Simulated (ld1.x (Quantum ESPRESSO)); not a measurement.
# A TM potential for cobalt, from input to tests, part 2 of 2

Aim: build the potential from the settings below, then test how well it stands in for the atom: other configurations, scattering, ghost states and the plane-wave cutoff that it needs.

ld1.x (Quantum ESPRESSO) 7.5; LDA (PW92), scalar-relativistic. Earlier steps stand in the parts before.

### Step 3. Transferability test

File Co.test.in:

```
 &input
   title='Co', zed=27., rel=1, dft='PW', iswitch=2,
   config='[Ar] 3d7 4s2 4p0'
 /
 &test
   file_pseudo='Co.UPF', nconf=10,
   configts(1)='3s2 3p6 3d7 4s2 4p0',
   configts(2)='3s2 3p6 3d7 4s1 4p0',
   configts(3)='3s2 3p6 3d7 4s0 4p0',
   configts(4)='3s2 3p6 3d6 4s0 4p0',
   configts(5)='3s2 3p5 3d7 4s2 4p0',
   configts(6)='3s2 3p6 3d5 4s0 4p0',
   configts(7)='3s2 3p6 3d6 4s2 4p1',
   configts(8)='3s2 3p6 3d7 4s1.5 4p0',
   configts(9)='3s2 3p6 3d7 4s2 4p0', lsdts(9)=1,
   configts(10)='3s2 3p6 3d7 4s1 4p0', lsdts(10)=1
 /
```

Run with:

```sh
$ ld1.x < Co.test.in > Co.test.out
```

Co.test.out, the pseudopotential blocks:

```text
     ---------------------- Testing the pseudopotential ----------------------

     Co
     scalar relativistic calculation

     atomic number is 27.00   valence charge is 17.00
     dft =PW   lsd =0 sic =0 latt =0  beta=0.20 tr2=1.0E-14
     mesh =1193 r(mesh) =  99.89935 xmin = -7.00 dx = 0.01250

     n l     nl             e AE (Ry)        e PS (Ry)    De AE-PS (Ry)
     1 0     3S   1( 2.00)       -7.48751       -7.48756        0.00005
     2 1     3P   1( 6.00)       -4.81530       -4.81546        0.00016
     3 2     3D   1( 7.00)       -0.62189       -0.62189        0.00000
     2 0     4S   1( 2.00)       -0.41701       -0.43605        0.01904  !
     3 1     4P   1( 0.00)       -0.10190       -0.10390        0.00200

     eps = 9.5E-15  iter = 17

     Etot =   -2781.554957 Ry,   -1390.777478 Ha,  -37844.983144 eV
     Etotps =  -292.180203 Ry,    -146.090101 Ha,   -3975.314172 eV

     Ekin =     150.025062 Ry,      75.012531 Ha,    2041.194956 eV
     Encl =    -608.420136 Ry,    -304.210068 Ha,   -8277.977654 eV
     Ehrt =     248.234961 Ry,     124.117481 Ha,    3377.408703 eV
     Ecxc =     -33.586596 Ry,     -16.793298 Ha,    -456.968920 eV
     (Ecc =      -2.942256 Ry,      -1.471128 Ha,     -40.031437 eV)
     Epseu=     -48.433494 Ry,     -24.216747 Ha,    -658.971256 eV

     ---------------------- End of pseudopotential test ----------------------

     ---------------------- Testing the pseudopotential ----------------------

     Co
     scalar relativistic calculation

     atomic number is 27.00   valence charge is 17.00
     dft =PW   lsd =0 sic =0 latt =0  beta=0.20 tr2=1.0E-14
     mesh =1193 r(mesh) =  99.89935 xmin = -7.00 dx = 0.01250

     n l     nl             e AE (Ry)        e PS (Ry)    De AE-PS (Ry)
     1 0     3S   1( 2.00)       -8.14171       -8.16869        0.02698  !
     2 1     3P   1( 6.00)       -5.47023       -5.49671        0.02648  !
     3 2     3D   1( 7.00)       -1.27061       -1.29694        0.02633  !
     2 0     4S   1( 1.00)       -0.96085       -1.01483        0.05398  !
     3 1     4P   1( 0.00)       -0.56409       -0.60008        0.03599  !

     eps = 2.2E-15  iter = 13

     Etot =   -2780.872242 Ry,   -1390.436121 Ha,  -37835.694338 eV
     Etotps =  -291.461861 Ry,    -145.730931 Ha,   -3965.540639 eV
     dEtot_ae =       0.682715 Ry
     dEtot_ps =       0.718341 Ry,   Delta E=      -0.035627 Ry

     Ekin =     150.499584 Ry,      75.249792 Ha,    2047.651161 eV
     Encl =    -597.105497 Ry,    -298.552749 Ha,   -8124.034157 eV
     Ehrt =     237.117894 Ry,     118.558947 Ha,    3226.153294 eV
     Ecxc =     -33.074997 Ry,     -16.537498 Ha,    -450.008253 eV
     (Ecc =      -2.942256 Ry,      -1.471128 Ha,     -40.031437 eV)
     Epseu=     -48.898845 Ry,     -24.449423 Ha,    -665.302685 eV

     ---------------------- End of pseudopotential test ----------------------

     ---------------------- Testing the pseudopotential ----------------------

     Co
     scalar relativistic calculation

     atomic number is 27.00   valence charge is 17.00
     dft =PW   lsd =0 sic =0 latt =0  beta=0.20 tr2=1.0E-14
     mesh =1193 r(mesh) =  99.89935 xmin = -7.00 dx = 0.01250

     n l     nl             e AE (Ry)        e PS (Ry)    De AE-PS (Ry)
     1 0     3S   1( 2.00)       -8.89598       -8.95565        0.05968  !
     2 1     3P   1( 6.00)       -6.22492       -6.28298        0.05806  !
     3 2     3D   1( 7.00)       -2.01353       -2.07217        0.05864  !
     2 0     4S   1( 0.00)       -1.55146       -1.66533        0.11387  !
     3 1     4P   1( 0.00)       -1.08031       -1.18288        0.10257  !

     eps = 1.7E-15  iter = 21

     Etot =   -2779.617021 Ry,   -1389.808511 Ha,  -37818.616190 eV
     Etotps =  -290.126779 Ry,    -145.063389 Ha,   -3947.375920 eV
     dEtot_ae =       1.937935 Ry
     dEtot_ps =       2.053424 Ry,   Delta E=      -0.115488 Ry

     Ekin =     150.994792 Ry,      75.497396 Ha,    2054.388804 eV
     Encl =    -584.048644 Ry,    -292.024322 Ha,   -7946.386620 eV
     Ehrt =     224.999891 Ry,     112.499945 Ha,    3061.279470 eV
     Ecxc =     -32.502423 Ry,     -16.251212 Ha,    -442.217997 eV
     (Ecc =      -2.942256 Ry,      -1.471128 Ha,     -40.031437 eV)
     Epseu=     -49.570395 Ry,     -24.785197 Ha,    -674.439577 eV

     ---------------------- End of pseudopotential test ----------------------

     ---------------------- Testing the pseudopotential ----------------------

     Co
     scalar relativistic calculation

     atomic number is 27.00   valence charge is 17.00
     dft =PW   lsd =0 sic =0 latt =0  beta=0.20 tr2=1.0E-14
     mesh =1193 r(mesh) =  99.89935 xmin = -7.00 dx = 0.01250

     n l     nl             e AE (Ry)        e PS (Ry)    De AE-PS (Ry)
     1 0     3S   1( 2.00)      -10.30950      -10.37437        0.06487  !
     2 1     3P   1( 6.00)       -7.62171       -7.68488        0.06317  !
     3 2     3D   1( 6.00)       -3.34281       -3.40208        0.05926  !
     2 0     4S   1( 0.00)       -2.38535       -2.54040        0.15505  !
     3 1     4P   1( 0.00)       -1.81814       -1.95467        0.13653  !

     eps = 7.2E-15  iter = 15

     Etot =   -2776.956855 Ry,   -1388.478427 Ha,  -37782.422782 eV
     Etotps =  -287.406653 Ry,    -143.703326 Ha,   -3910.366722 eV
     dEtot_ae =       4.598102 Ry
     dEtot_ps =       4.773550 Ry,   Delta E=      -0.175448 Ry

     Ekin =     145.908036 Ry,      72.954018 Ha,    1985.179959 eV
     Encl =    -558.617482 Ry,    -279.308741 Ha,   -7600.378038 eV
     Ehrt =     204.742009 Ry,     102.371004 Ha,    2785.656942 eV
     Ecxc =     -31.124520 Ry,     -15.562260 Ha,    -423.470667 eV
     (Ecc =      -2.942256 Ry,      -1.471128 Ha,     -40.031437 eV)
     Epseu=     -48.314695 Ry,     -24.157348 Ha,    -657.354918 eV

     ---------------------- End of pseudopotential test ----------------------

     ---------------------- Testing the pseudopotential ----------------------

     Co
     scalar relativistic calculation

     atomic number is 27.00   valence charge is 17.00
     dft =PW   lsd =0 sic =0 latt =0  beta=0.20 tr2=1.0E-14
     mesh =1193 r(mesh) =  99.89935 xmin = -7.00 dx = 0.01250

     n l     nl             e AE (Ry)        e PS (Ry)    De AE-PS (Ry)
     1 0     3S   1( 2.00)       -8.71261       -8.72317        0.01056  !
     2 1     3P   1( 5.00)       -6.02568       -6.03274        0.00706  !
     3 2     3D   1( 7.00)       -1.75506       -1.76125        0.00619  !
     2 0     4S   1( 2.00)       -1.09514       -1.13886        0.04372  !
     3 1     4P   1( 0.00)       -0.65312       -0.67345        0.02033  !

     eps = 2.3E-16  iter = 14

     Etot =   -2776.158269 Ry,   -1388.079134 Ha,  -37771.557469 eV
     Etotps =  -286.777600 Ry,    -143.388800 Ha,   -3901.808027 eV
     dEtot_ae =       5.396688 Ry
     dEtot_ps =       5.402602 Ry,   Delta E=      -0.005914 Ry

     Ekin =     152.933179 Ry,      76.466590 Ha,    2080.761904 eV
     Encl =    -586.133418 Ry,    -293.066709 Ha,   -7974.751413 eV
     Ehrt =     229.353954 Ry,     114.676977 Ha,    3120.519519 eV
     Ecxc =     -32.314319 Ry,     -16.157159 Ha,    -439.658703 eV
     (Ecc =      -2.942256 Ry,      -1.471128 Ha,     -40.031437 eV)
     Epseu=     -50.616997 Ry,     -25.308499 Ha,    -688.679334 eV

     ---------------------- End of pseudopotential test ----------------------

     ---------------------- Testing the pseudopotential ----------------------

     Co
     scalar relativistic calculation

     atomic number is 27.00   valence charge is 17.00
     dft =PW   lsd =0 sic =0 latt =0  beta=0.20 tr2=1.0E-14
     mesh =1193 r(mesh) =  99.89935 xmin = -7.00 dx = 0.01250

     n l     nl             e AE (Ry)        e PS (Ry)    De AE-PS (Ry)
     1 0     3S   1( 2.00)      -11.91591      -11.97967        0.06376  !
     2 1     3P   1( 6.00)       -9.20745       -9.26897        0.06152  !
     3 2     3D   1( 5.00)       -4.86972       -4.91672        0.04700  !
     2 0     4S   1( 0.00)       -3.32161       -3.52050        0.19889  !
     3 1     4P   1( 0.00)       -2.66852       -2.83520        0.16668  !

     eps = 2.3E-15  iter = 20

     Etot =   -2772.866020 Ry,   -1386.433010 Ha,  -37726.764142 eV
     Etotps =  -283.261190 Ry,    -141.630595 Ha,   -3853.964819 eV
     dEtot_ae =       8.688936 Ry
     dEtot_ps =       8.919013 Ry,   Delta E=      -0.230077 Ry

     Ekin =     138.622982 Ry,      69.311491 Ha,    1886.061754 eV
     Encl =    -529.461792 Ry,    -264.730896 Ha,   -7203.694663 eV
     Ehrt =     183.245534 Ry,      91.622767 Ha,    2493.182502 eV
     Ecxc =     -29.514027 Ry,     -14.757014 Ha,    -401.558797 eV
     (Ecc =      -2.942256 Ry,      -1.471128 Ha,     -40.031437 eV)
     Epseu=     -46.153886 Ry,     -23.076943 Ha,    -627.955614 eV

     ---------------------- End of pseudopotential test ----------------------

     ---------------------- Testing the pseudopotential ----------------------

     Co
     scalar relativistic calculation

     atomic number is 27.00   valence charge is 17.00
     dft =PW   lsd =0 sic =0 latt =0  beta=0.20 tr2=1.0E-14
     mesh =1193 r(mesh) =  99.89935 xmin = -7.00 dx = 0.01250

     n l     nl             e AE (Ry)        e PS (Ry)    De AE-PS (Ry)
     1 0     3S   1( 2.00)       -8.06936       -8.05784       -0.01153  !
     2 1     3P   1( 6.00)       -5.38370       -5.37293       -0.01077  !
     3 2     3D   1( 6.00)       -1.13313       -1.11833       -0.01480  !
     2 0     4S   1( 2.00)       -0.58518       -0.60501        0.01983  !
     3 1     4P   1( 1.00)       -0.20212       -0.19740       -0.00472

     eps = 3.2E-15  iter = 15

     Etot =   -2780.836020 Ry,   -1390.418010 Ha,  -37835.201514 eV
     Etotps =  -291.466235 Ry,    -145.733117 Ha,   -3965.600149 eV
     dEtot_ae =       0.718936 Ry
     dEtot_ps =       0.713968 Ry,   Delta E=       0.004969 Ry

     Ekin =     146.048131 Ry,      73.024065 Ha,    1987.086048 eV
     Encl =    -597.456299 Ry,    -298.728150 Ha,   -8128.807062 eV
     Ehrt =     239.898162 Ry,     119.949081 Ha,    3263.980772 eV
     Ecxc =     -32.888736 Ry,     -16.444368 Ha,    -447.474048 eV
     (Ecc =      -2.942256 Ry,      -1.471128 Ha,     -40.031437 eV)
     Epseu=     -47.067492 Ry,     -23.533746 Ha,    -640.385858 eV

     ---------------------- End of pseudopotential test ----------------------

     ---------------------- Testing the pseudopotential ----------------------

     Co
     scalar relativistic calculation

     atomic number is 27.00   valence charge is 17.00
     dft =PW   lsd =0 sic =0 latt =0  beta=0.20 tr2=1.0E-14
     mesh =1193 r(mesh) =  99.89935 xmin = -7.00 dx = 0.01250

     n l     nl             e AE (Ry)        e PS (Ry)    De AE-PS (Ry)
     1 0     3S   1( 2.00)       -7.80004       -7.81318        0.01314  !
     2 1     3P   1( 6.00)       -5.12822       -5.14122        0.01300  !
     3 2     3D   1( 7.00)       -0.93233       -0.94514        0.01281  !
     2 0     4S   1( 1.50)       -0.67971       -0.71480        0.03509  !
     3 1     4P   1( 0.00)       -0.32115       -0.33829        0.01714  !

     eps = 6.6E-15  iter = 19

     Etot =   -2781.281690 Ry,   -1390.640845 Ha,  -37841.265165 eV
     Etotps =  -291.893466 Ry,    -145.946733 Ha,   -3971.412924 eV
     dEtot_ae =       0.273266 Ry
     dEtot_ps =       0.286736 Ry,   Delta E=      -0.013470 Ry

     Ekin =     150.255663 Ry,      75.127832 Ha,    2044.332441 eV
     Encl =    -603.008227 Ry,    -301.504113 Ha,   -8204.344886 eV
     Ehrt =     242.839728 Ry,     121.419864 Ha,    3304.002820 eV
     Ecxc =     -33.341108 Ry,     -16.670554 Ha,    -453.628878 eV
     (Ecc =      -2.942256 Ry,      -1.471128 Ha,     -40.031437 eV)
     Epseu=     -48.639523 Ry,     -24.319761 Ha,    -661.774422 eV

     ---------------------- End of pseudopotential test ----------------------

     ---------------------- Testing the pseudopotential ----------------------

     Co
     scalar relativistic calculation

     atomic number is 27.00   valence charge is 17.00
     dft =PW   lsd =1 sic =0 latt =0  beta=0.20 tr2=1.0E-14
     mesh =1193 r(mesh) =  99.89935 xmin = -7.00 dx = 0.01250

     n l     nl             e AE (Ry)        e PS (Ry)    De AE-PS (Ry)
     1 0     3S   1( 1.00)       -7.58344       -7.59020        0.00676  !
     2 1     3P   1( 3.00)       -4.90894       -4.91761        0.00867  !
     3 2     3D   1( 5.00)       -0.70581       -0.70990        0.00409
     2 0     4S   1( 1.00)       -0.43535       -0.45304        0.01769  !
     3 1     4P   1( 0.00)       -0.10885       -0.11009        0.00124
     1 0     3S   2( 1.00)       -7.34833       -7.33654       -0.01179  !
     2 1     3P   2( 3.00)       -4.68011       -4.66684       -0.01327  !
     3 2     3D   2( 2.00)       -0.50489       -0.49847       -0.00643  !
     2 0     4S   2( 1.00)       -0.39574       -0.41583        0.02009  !
     3 1     4P   2( 0.00)       -0.09521       -0.09763        0.00242

     eps = 5.3E-15  iter = 18

     Etot =   -2781.705800 Ry,   -1390.852900 Ha,  -37847.035468 eV
     Etotps =  -292.339038 Ry,    -146.169519 Ha,   -3977.475245 eV
     dEtot_ae =      -0.150843 Ry
     dEtot_ps =      -0.158836 Ry,   Delta E=       0.007993 Ry

     Ekin =     150.361046 Ry,      75.180523 Ha,    2045.766246 eV
     Encl =    -608.787167 Ry,    -304.393584 Ha,   -8282.971377 eV
     Ehrt =     248.468260 Ry,     124.234130 Ha,    3380.582892 eV
     Ecxc =     -33.781348 Ry,     -16.890674 Ha,    -459.618656 eV
     (Ecc =      -2.942256 Ry,      -1.471128 Ha,     -40.031437 eV)
     Epseu=     -48.599828 Ry,     -24.299914 Ha,    -661.234350 eV

     ---------------------- End of pseudopotential test ----------------------

     ---------------------- Testing the pseudopotential ----------------------

     Co
     scalar relativistic calculation

     atomic number is 27.00   valence charge is 17.00
     dft =PW   lsd =1 sic =0 latt =0  beta=0.20 tr2=1.0E-14
     mesh =1193 r(mesh) =  99.89935 xmin = -7.00 dx = 0.01250

     n l     nl             e AE (Ry)        e PS (Ry)    De AE-PS (Ry)
     1 0     3S   1( 1.00)       -8.23148       -8.26708        0.03559  !
     2 1     3P   1( 3.00)       -5.55828       -5.59500        0.03672  !
     3 2     3D   1( 5.00)       -1.35445       -1.38544        0.03100  !
     2 0     4S   1( 1.00)       -1.00679       -1.05218        0.04539  !
     3 1     4P   1( 0.00)       -0.59753       -0.62573        0.02820  !
     1 0     3S   2( 1.00)       -7.99243       -8.00743        0.01500  !
     2 1     3P   2( 3.00)       -5.32378       -5.33702        0.01324  !
     3 2     3D   2( 2.00)       -1.13250       -1.15506        0.02255  !
     2 0     4S   2( 0.00)       -0.88033       -0.95646        0.07613  !
     3 1     4P   2( 0.00)       -0.50376       -0.56128        0.05752  !

     eps = 3.4E-15  iter = 17

     Etot =   -2781.069191 Ry,   -1390.534596 Ha,  -37838.373973 eV
     Etotps =  -291.658325 Ry,    -145.829163 Ha,   -3968.213671 eV
     dEtot_ae =       0.485765 Ry
     dEtot_ps =       0.521877 Ry,   Delta E=      -0.036112 Ry

     Ekin =     150.767548 Ry,      75.383774 Ha,    2051.296996 eV
     Encl =    -597.566631 Ry,    -298.783316 Ha,   -8130.308207 eV
     Ehrt =     237.462944 Ry,     118.731472 Ha,    3230.847943 eV
     Ecxc =     -33.308456 Ry,     -16.654228 Ha,    -453.184635 eV
     (Ecc =      -2.942256 Ry,      -1.471128 Ha,     -40.031437 eV)
     Epseu=     -49.013730 Ry,     -24.506865 Ha,    -666.865769 eV

     ---------------------- End of pseudopotential test ----------------------
```

The tests as a table, with energies relative to 3s2 3p6 3d7 4s2 4p0. Spin-polarised rows fill open shells by Hund's rule and count from the unpolarised reference.

| valence configuration | charge | ΔE all-electron (eV) | error AE − PS (meV) |
| --- | --- | --- | --- |
| 3s2 3p6 3d7 4s1 4p0 | +1 | 9.289 | -485 |
| 3s2 3p6 3d7 4s0 4p0 | +2 | 26.367 | -1571 |
| 3s2 3p6 3d6 4s0 4p0 | +3 | 62.560 | -2387 |
| 3s2 3p5 3d7 4s2 4p0 | +1 | 73.426 | -80 |
| 3s2 3p6 3d5 4s0 4p0 | +4 | 118.219 | -3130 |
| 3s2 3p6 3d6 4s2 4p1 | 0 | 9.782 | +68 |
| 3s2 3p6 3d7 4s1.5 4p0 | +0.5 | 3.718 | -183 |
| 3s2 3p6 3d7 4s2 4p0 (spin-polarised) | 0 | -2.052 | +109 |
| 3s2 3p6 3d7 4s1 4p0 (spin-polarised) | +1 | 6.609 | -491 |

### Step 4. Logarithmic derivatives

Taken from the files of the generation run. The phase is arctan(r·u′/u) with u = r·R, unwrapped, with energies in Ry. A pole is an energy at which the radial function vanishes at the test radius. The pseudo phase is shifted by a multiple of π to meet the all-electron one at the reference energy. Levels narrower than the energy grid can be missing from the poles. The last column is the largest difference on the grid between −1 and +1 Ry.

| channel | radius (bohr) | reference (Ry) | poles AE | poles PS | window around the reference with phases within 0.05 rad (Ry) | largest difference near zero (rad) |
| --- | --- | --- | --- | --- | --- | --- |
| s | 1.51 | -7.49 | -6.98 | -6.98 | below 0.2 | 0.087 |
| p | 1.51 | -4.82 | -4.11 | -4.12 | below 2.6 | 0.013 |
| d | 1.51 | -0.62 | 0.54 | 0.55 | below 4.8 | 0.003 |

Phases (rad) along the scan:

| E (Ry) | s AE | s PS | p AE | p PS |
| --- | --- | --- | --- | --- |
| -9.00 | 1.162 | 1.161 | 1.296 | 1.296 |
| -8.52 | 1.018 | 1.016 | 1.280 | 1.280 |
| -8.04 | 0.394 | 0.389 | 1.259 | 1.259 |
| -7.56 | -1.200 | -1.201 | 1.232 | 1.231 |
| -7.08 | -1.540 | -1.540 | 1.192 | 1.191 |
| -6.60 | -1.646 | -1.647 | 1.127 | 1.126 |
| -6.12 | -1.700 | -1.702 | 1.001 | 0.999 |
| -5.64 | -1.736 | -1.738 | 0.644 | 0.641 |
| -5.16 | -1.764 | -1.766 | -0.600 | -0.602 |
| -4.68 | -1.788 | -1.791 | -1.344 | -1.344 |
| -4.20 | -1.810 | -1.813 | -1.549 | -1.550 |
| -3.72 | -1.832 | -1.836 | -1.642 | -1.643 |
| -3.24 | -1.854 | -1.860 | -1.698 | -1.699 |
| -2.76 | -1.878 | -1.885 | -1.738 | -1.739 |
| -2.28 | -1.904 | -1.914 | -1.771 | -1.773 |
| -1.80 | -1.934 | -1.947 | -1.800 | -1.803 |
| -1.32 | -1.969 | -1.986 | -1.829 | -1.832 |
| -0.84 | -2.011 | -2.034 | -1.858 | -1.862 |
| -0.36 | -2.061 | -2.094 | -1.889 | -1.895 |
| 0.12 | -2.125 | -2.173 | -1.924 | -1.932 |
| 0.60 | -2.208 | -2.279 | -1.964 | -1.975 |
| 1.08 | -2.319 | -2.426 | -2.012 | -2.027 |
| 1.56 | -2.471 | -2.638 | -2.072 | -2.093 |
| 2.04 | -2.681 | -2.931 | -2.148 | -2.178 |
| 2.52 | -2.960 | -3.288 | -2.248 | -2.294 |
| 3.00 | -3.289 | -3.637 | -2.385 | -2.455 |
| 3.48 | -3.607 | -3.911 | -2.578 | -2.685 |
| 3.96 | -3.865 | -4.106 | -2.842 | -2.997 |
| 4.44 | -4.054 | -4.243 | -3.174 | -3.358 |
| 4.92 | -4.191 | -4.342 | -3.516 | -3.690 |

### Step 5. Plane-wave convergence, by spherical Bessel functions

A separate test, outside the generator: the pseudo-atom's Hamiltonian at the reference potential is diagonalised in spherical Bessel functions j_l(qr) that vanish at 20 bohr, with q² up to the cutoff.

All-electron valence levels (Ry): 3p -4.8153, 4p -0.1019, 3d -0.6219, 3s -7.4875, 4s -0.4170. The lowest levels of each channel (Ry) by cutoff; the last column sums, over occupied levels, occupation times the distance from the level at 400 Ry. A positive value at high cutoff is not a bound level.

| cutoff (Ry) | p #1 | p #2 | d #1 | s #1 | s #2 | f #1 | Σ f·Δε (mRy) |
| --- | --- | --- | --- | --- | --- | --- | --- |
| 8 | -1.5634 | -0.0098 | 0.0619 | -6.4439 | -0.3147 | 0.1135 | 26628.9 |
| 15 | -2.9968 | -0.0455 | 0.0613 | -7.1117 | -0.3995 | 0.1135 | 16519.0 |
| 25 | -4.0937 | -0.0757 | 0.0602 | -7.1645 | -0.4194 | 0.1135 | 9784.1 |
| 40 | -4.6639 | -0.0960 | 0.0501 | -7.3025 | -0.4229 | 0.1135 | 6009.3 |
| 55 | -4.7843 | -0.1021 | -0.1305 | -7.4278 | -0.4304 | 0.1135 | 3756.9 |
| 90 | -4.7968 | -0.1030 | -0.5668 | -7.4742 | -0.4354 | 0.1135 | 525.4 |
| 120 | -4.8081 | -0.1034 | -0.6189 | -7.4785 | -0.4355 | 0.1135 | 84.1 |
| 180 | -4.8149 | -0.1039 | -0.6216 | -7.4870 | -0.4360 | 0.1135 | 5.8 |
| 260 | -4.8152 | -0.1039 | -0.6218 | -7.4874 | -0.4360 | 0.1135 | 1.9 |
| 300 | -4.8153 | -0.1039 | -0.6219 | -7.4875 | -0.4360 | 0.1135 | 0.7 |
| 400 | -4.8154 | -0.1039 | -0.6219 | -7.4875 | -0.4360 | 0.1135 | 0.0 |

The sum stays within 10 mRy from 180 Ry and within 1 mRy from 300 Ry. The sum leaves out empty levels, which can need more. Ghost test: no level below the all-electron spectrum of its channel (p, d, s, f tested).

### Step 6. Results

The summary covers parts 1 to 2.

| quantity | value |
| --- | --- |
| cutoffs for 10 and 1 mRy, occupied levels | 180 Ry and 300 Ry |
| bound ghosts | none found |
| largest miss of a reference level | 259 meV (4s) |
| largest test error (AE − PS), unpolarised tests | -3130 meV, for 3s2 3p6 3d5 4s0 4p0 |
| largest phase difference near zero energy, channels read | 0.087 rad |

**Reading.** Already in the reference configuration the 4s level is off by 259 meV; it has no partial wave or projector of its own. The worst unpolarised test, 3s2 3p6 3d5 4s0 4p0, is off by 3130 meV on 118.2 eV; by total energies transferability rates as poor. That test lies far up in energy; among those under 40 eV, nearer to bonding, the largest error is 1571 meV. By its cutoff, 180 Ry for the looser tolerance, it is very hard. No bound ghost shows below the valence levels. Of the channels read, s scatters worst near zero energy, by up to 0.09 rad.

Time and hardware: the calculation behind this took 1.8 s (wall time) on one thread (processor not recorded).
